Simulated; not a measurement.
# C2H6Cl2Si (dichlorodimethylsilane): BCCD/MIDI (density fitting with cc-pVTZ-jkfit, def2-TZVP-rifit for correlation, accuracy low, paw set gaussian, start density atoms)

Aim: the energy difference between two shapes of C2H6Cl2Si (dichlorodimethylsilane) at BCCD/MIDI (density fitting with cc-pVTZ-jkfit, def2-TZVP-rifit for correlation, accuracy low, paw set gaussian, start density atoms), from 2 runs. 

The results are computed with an electronic-structure code.

4 further runs of the same task are left out: 1 that didn't finish, 3 set aside as unsound or not needed.

## (1) The molecule

C2H6Cl2Si: 11 atoms, total charge 0, spin state singlet. As SMILES, `C[Si](C)(Cl)Cl`. The shape is that of a PBE0-D4/def2-TZVP optimisation.

Bond lengths: C1–Si2 1.851 Å, Si2–C3 1.851 Å, Si2–Cl4 2.058 Å, Si2–Cl5 2.058 Å, C1–H6 1.093 Å, C1–H7 1.091 Å, C1–H8 1.093 Å, C3–H9 1.093 Å, C3–H10 1.091 Å, C3–H11 1.093 Å. Some angles: C1–Si2–C3 114.5°, C1–Si2–Cl4 108.6°, C1–Si2–Cl5 108.6°, C3–Si2–Cl4 108.6°, C3–Si2–Cl5 108.6°, Cl4–Si2–Cl5 107.7°, Si2–C1–H6 110.3°, Si2–C1–H7 110.5°, Si2–C1–H8 110.3°, Si2–C3–H9 110.3°.

## (2) Energy and forces at BCCD/MIDI (density fitting with cc-pVTZ-jkfit, def2-TZVP-rifit for correlation, accuracy low, paw set gaussian, start density atoms)

File run.yaml:

```yaml
crystal:
  periodic: [false, false, false]
  atoms:
    - {symbol: C, position_ang: [-1.474780, 0.260330, 0.569630]}
    - {symbol: Si, position_ang: [0.049440, 0.400780, -0.470390]}
    - {symbol: C, position_ang: [1.413930, -0.753620, 0.009340]}
    - {symbol: Cl, position_ang: [-0.457830, 0.039560, -2.432040]}
    - {symbol: Cl, position_ang: [0.750400, 2.332220, -0.351670]}
    - {symbol: H, position_ang: [-1.240880, 0.476080, 1.614990]}
    - {symbol: H, position_ang: [-2.234960, 0.966850, 0.231850]}
    - {symbol: H, position_ang: [-1.886320, -0.749770, 0.503510]}
    - {symbol: H, position_ang: [1.724400, -0.565080, 1.039920]}
    - {symbol: H, position_ang: [2.278000, -0.616910, -0.643230]}
    - {symbol: H, position_ang: [1.078600, -1.790430, -0.071900]}
basis:
  gaussian:
    orbitals: MIDI.json
    fitting: {mean_field: cc-pVTZ-jkfit, correlation: def2-TZVP-rifit.json}
hamiltonian: {pseudopotentials: {relativity: none}}
correlation: {method: bccd, electrons: all}
accuracy: low
output: {forces: true, orbitals: {seedname: orbitals}}
```

The basis set MIDI is read from a file made from the Basis Set Exchange's data (not shown).

On the command line:

```bash
$ dft run run.yaml --threads 1 --pin off --max-ram 3480MiB --events-out events.jsonl --progress --plain --runs-dir runs
```

Standard output (excerpt; [...] marks lines left out):

```text
Warning: RAYON_NUM_THREADS=1 ignored (pool sized by the plan → 1); use --threads N
Functional definition: HF
  name "HF"
[...]
701 factors; integrals over basis functions are off by at most 1.3e-3 eV
581 factors; integrals over basis functions are off by at most 3.9e-1 eV
[...]
mean field -34854.21398371 eV, -1280.8687388666 hartree, gradient 2.3e-6 eV, S^2 0.000000; 0 other end points of the search recorded, 0 dependent functions left out
reference -34854.21398371 eV, -1280.8687388666 hartree; 33, 33 occupied and 36, 36 virtual orbitals, 581 factors
second order -7.17060986 eV of doubles, -0.00000000 eV of singles
cycle   1  -7.82998197 eV  change   -6.6e-1 eV  update   7.7e-2
[...]
cycle   8  -8.18396464 eV  change   -6.1e-6 eV  update   7.8e-6
[...]
Total energy: -34862.39794835 eV, -1281.1694940199 hartree
Atom 0 at    -1.474780     0.260330     0.569630 Å, force    -0.982380    -0.296209     0.896994 eV/Å
Atom 1 at     0.049440     0.400780    -0.470390 Å, force    -0.158128    -1.281789     1.504525 eV/Å
Atom 2 at     1.413930    -0.753620     0.009340 Å, force     0.831037    -0.932325     0.545130 eV/Å
Atom 3 at    -0.457830     0.039560    -2.432040 Å, force    -0.771983    -0.532201    -3.017127 eV/Å
Atom 4 at     0.750400     2.332220    -0.351670 Å, force     1.072364     2.967531     0.158599 eV/Å
Atom 5 at    -1.240880     0.476080     1.614990 Å, force     0.219249     0.093927     0.325849 eV/Å
Atom 6 at    -2.234960     0.966850     0.231850 Å, force    -0.139787     0.316332    -0.267599 eV/Å
Atom 7 at    -1.886320    -0.749770     0.503510 Å, force    -0.034020    -0.386926    -0.110309 eV/Å
Atom 8 at     1.724400    -0.565080     1.039920 Å, force     0.007140     0.168285     0.367015 eV/Å
Atom 9 at     2.278000    -0.616910    -0.643230 Å, force     0.202805     0.196068    -0.333847 eV/Å
Atom 10 at     1.078600    -1.790430    -0.071900 Å, force    -0.246297    -0.312692    -0.069229 eV/Å
Dipole moment:    -0.052412    -0.424901     0.498691 e Å
```

Wall time 47 s (1 thread of Intel Xeon at 2.50GHz (Skylake/Cascade Lake), shared host); peak memory 0.52 GiB.

## (3) The distorted shape

File run.yaml:

```yaml
crystal:
  periodic: [false, false, false]
  atoms:
    - {symbol: C, position_ang: [-1.386597, 0.264565, 0.600991]}
    - {symbol: Si, position_ang: [0.122513, 0.489464, -0.535752]}
    - {symbol: C, position_ang: [1.395707, -0.663670, -0.006152]}
    - {symbol: Cl, position_ang: [-0.486586, 0.038590, -2.445585]}
    - {symbol: Cl, position_ang: [0.755433, 2.316670, -0.322316]}
    - {symbol: H, position_ang: [-1.182326, 0.535337, 1.572764]}
    - {symbol: H, position_ang: [-2.306877, 0.949080, 0.227079]}
    - {symbol: H, position_ang: [-1.898751, -0.691862, 0.586072]}
    - {symbol: H, position_ang: [1.765264, -0.543038, 1.025449]}
    - {symbol: H, position_ang: [2.343924, -0.628279, -0.620911]}
    - {symbol: H, position_ang: [1.041337, -1.754705, -0.039612]}
basis:
  gaussian:
    orbitals: MIDI.json
    fitting: {mean_field: cc-pVTZ-jkfit, correlation: def2-TZVP-rifit.json}
hamiltonian: {pseudopotentials: {relativity: none}}
correlation: {method: bccd, electrons: all}
accuracy: low
output: {forces: true, orbitals: {seedname: orbitals}}
```

The basis set MIDI is read from a file made from the Basis Set Exchange's data (not shown).

On the command line:

```bash
$ dft run run.yaml --threads 1 --pin off --max-ram 3480MiB --events-out events.jsonl --progress --plain --runs-dir runs
```

Standard output (excerpt; [...] marks lines left out):

```text
Warning: RAYON_NUM_THREADS=1 ignored (pool sized by the plan → 1); use --threads N
[... 2 set-up lines as earlier in the session ...]
[...]
701 factors; integrals over basis functions are off by at most 1.3e-3 eV
581 factors; integrals over basis functions are off by at most 3.9e-1 eV
[...]
mean field -34853.04461853 eV, -1280.8257654887 hartree, gradient 2.7e-6 eV, S^2 0.000000; 0 other end points of the search recorded, 0 dependent functions left out
reference -34853.04461853 eV, -1280.8257654887 hartree; 33, 33 occupied and 36, 36 virtual orbitals, 581 factors
second order -7.24894868 eV of doubles, -0.00000000 eV of singles
cycle   1  -7.90708761 eV  change   -6.6e-1 eV  update   7.8e-2
[...]
cycle   8  -8.27882796 eV  change   -4.7e-6 eV  update   8.8e-6
[...]
Total energy: -34861.32344649 eV, -1281.1300068046 hartree
Atom 0 at    -1.386597     0.264565     0.600991 Å, force    -3.567842     0.969853    -2.919513 eV/Å
Atom 1 at     0.122513     0.489464    -0.535752 Å, force    -2.866774    -3.977329     1.849320 eV/Å
Atom 2 at     1.395707    -0.663670    -0.006152 Å, force     2.956580    -3.610267     0.542343 eV/Å
Atom 3 at    -0.486586     0.038590    -2.445585 Å, force    -0.776102    -0.498310    -2.926315 eV/Å
Atom 4 at     0.755433     2.316670    -0.322316 Å, force     2.037936     6.109861     0.364722 eV/Å
Atom 5 at    -1.182326     0.535337     1.572764 Å, force     0.865524     0.836057     2.785950 eV/Å
Atom 6 at    -2.306877     0.949080     0.227079 Å, force     2.106715    -0.726428     0.506269 eV/Å
Atom 7 at    -1.898751    -0.691862     0.586072 Å, force     0.492760    -1.037858    -0.191344 eV/Å
Atom 8 at     1.765264    -0.543038     1.025449 Å, force    -0.422777     0.541173     0.227730 eV/Å
Atom 9 at     2.343924    -0.628279    -0.620911 Å, force    -0.822390     0.157603     0.026638 eV/Å
Atom 10 at     1.041337    -1.754705    -0.039612 Å, force    -0.003631     1.235645    -0.265799 eV/Å
Dipole moment:     0.053606    -0.313380     0.419518 e Å
```

Wall time 57 s (1 thread of Intel Xeon at 2.50GHz (Skylake/Cascade Lake), shared host); peak memory 0.52 GiB.

## (4) Results

Level: BCCD/MIDI (density fitting with cc-pVTZ-jkfit, def2-TZVP-rifit for correlation, accuracy low, paw set gaussian, start density atoms).

| quantity | value |
| --- | --- |
| first shape: total energy | -1281.16949 Eh |
| first shape: dipole moment (correlated density) | 3.16 D |
| first shape: HOMO energy (Hartree–Fock orbitals) | -11.90 eV |
| first shape: LUMO energy (Hartree–Fock orbitals) | 4.75 eV |
| first shape: HOMO–LUMO gap (Hartree–Fock orbitals) | 16.65 eV |
| first shape: correlation energy | -300.8 mEh |
| first shape: largest force on an atom | 3.159 eV/Å |
| distorted shape: total energy | -1281.13001 Eh |
| distorted shape: dipole moment (correlated density) | 2.53 D |
| distorted shape: HOMO energy (Hartree–Fock orbitals) | -11.89 eV |
| distorted shape: LUMO energy (Hartree–Fock orbitals) | 4.66 eV |
| distorted shape: HOMO–LUMO gap (Hartree–Fock orbitals) | 16.54 eV |
| distorted shape: correlation energy | -304.2 mEh |
| distorted shape: largest force on an atom | 6.451 eV/Å |
| energy change with the atoms displaced | 1.075 eV |

What this shows: With the atoms displaced the energy rises by 1.07 eV (104 kJ/mol). The first shape isn't relaxed at this level, so the change isn't measured from a minimum. The largest force (first shape) is 3.16 eV/Å: the shape isn't a stationary point for this species at this level. The accuracy setting (first shape) is loose, so the last digits carry no meaning. Mulliken charges (distorted shape) run from -0.92 on C3 to +0.94 on Si2. The accuracy setting (distorted shape) is loose, so the last digits carry no meaning.
